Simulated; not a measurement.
**BiCl6: a trial structure relaxed**

The task: take a trial cell of BiCl6 to zero force and stress.

Method: DFT PBE, scalar-relativistic, plane waves, PAW.

**1. Starting point**

Symmetry: Pm-3m, No. 221, cubic system. The conventional cell has a = 5.792 Å, b = 5.792 Å, c = 5.792 Å, α = 90.00°, β = 90.00°, γ = 90.00°. Around Bi (site symmetry m-3m) lie 24 Cl at 4.26 Å. Cl (site symmetry 4mm) is surrounded by 5 Cl at 2.32 to 2.45 Å.

As a file:

```
CELL_PARAMETERS angstrom
5.79195 0.00000 0.00000
0.00000 5.79195 0.00000
0.00000 0.00000 5.79195
ATOMIC_POSITIONS crystal
Bi 0.50000 0.50000 0.50000
Cl 0.00000 0.00000 0.29940
Cl 0.00000 0.00000 0.70060
Cl 0.29940 0.00000 0.00000
Cl 0.70060 0.00000 0.00000
Cl 0.00000 0.29940 0.00000
Cl 0.00000 0.70060 0.00000
```

The cell is invented: species swapped into a database cell of SmB6 (Pm-3m, No. 221), with Bi on the Sm sites and Cl on the B sites. Its size is a rough estimate.

**2. A first look at the guess**

Input file input.yaml:

```yaml
crystal:
  lattice:
    - [5.79195122, 0.0, 0.0]
    - [0.0, 5.79195122, 0.0]
    - [0.0, 0.0, 5.79195122]
  atoms:
    - { symbol: Bi, position: [0.5, 0.5, 0.5] }
    - { symbol: Cl, position: [0.0, 0.0, 0.2994] }
    - { symbol: Cl, position: [0.0, 0.0, 0.7006] }
    - { symbol: Cl, position: [0.2994, 0.0, 0.0] }
    - { symbol: Cl, position: [0.7006, 0.0, 0.0] }
    - { symbol: Cl, position: [0.0, 0.2994, 0.0] }
    - { symbol: Cl, position: [0.0, 0.7006, 0.0] }
basis:
  ecutwfc: 420
kpoints:
  mp_grid: { grid: [4, 4, 4] }
hamiltonian:
  xc: pbe
scf:
  occupations: { method: gaussian, width: 0.1 }
  lower_state_search: "off"
output:
  forces: true
  stress: true
  eigenvalues: true
```

Started as:

```sh
> dft run input.yaml --threads 1 --pin off --max-ram 2560MiB --backend cpu --events-out ev --progress --plain --runs-dir out
```

Standard output, cut to the lines that bear on the results:

```text
Warning: RAYON_NUM_THREADS=1 ignored (pool sized by the plan → 1); use --threads N
[...]
Pseudopotentials: kind: paw
Pseudopotential: Bi, paw, valence charge 15, recommended cutoff 420 eV (normal), Bi.paw
Pseudopotential: Cl, paw, valence charge 7, recommended cutoff 420 eV (normal), Cl.paw
Functional definition: PBE
[...]
Crystal: 7 atoms, lattice volume = 194.301 Å³
Basis set: ecut = 420 eV, 3791 PW (Γ), exchange–correlation on 80×80×80 points (8 copies of the dense FFT grid, shifted against one another)
Bands: 36, of which v1, the nominal top of the filled ones, is band 29 counted from 1 (28 counted from 0)
Symmetry: 48 space group operations
Space group: Pm-3m (ITA 221), of the structure as read, at distance tolerance 5.8e-5 Å
[...]
Free energy (F): -18863.027435 eV
[...]
E sigma→0 (E₀):  -18862.987342 eV
Entropy (-TS):   -0.080186 eV (-11.455 meV/atom)
Fermi energy:    4.231213 eV
[...]
--- Forces (eV/Å), atoms counted from 1 ---
  atom   1  Bi     0.00000000     0.00000000     0.00000000
  atom   2  Cl    -0.00000000     0.00000000     4.96184479
  atom   3  Cl    -0.00000000     0.00000000    -4.96184479
  atom   4  Cl     4.96184479     0.00000000    -0.00000000
  atom   5  Cl    -4.96184479    -0.00000000     0.00000000
  atom   6  Cl    -0.00000000     4.96184479     0.00000000
  atom   7  Cl     0.00000000    -4.96184479     0.00000000
[...]
--- Stress (GPa, compression-positive) ---
       15.563130      -0.000000       0.000000
       -0.000000      15.563130       0.000000
        0.000000       0.000000      15.563130
  P = ⅓ Tr σ = 15.5631 GPa (155.631 kbar)
--- Band table (eV; the first three rows and the last of 10) ---
[...]
```

It took 2.7 s on 1 thread of Intel Xeon Platinum 8488C (Sapphire Rapids), shared host; peak memory 0.47 GiB.

From the probe: pressure 15.6 GPa, largest force 4.96 eV/Å, gap on this mesh none (metal). A guess like this is first relaxed loosely on the coarse mesh.

[end of part 1 of 3]
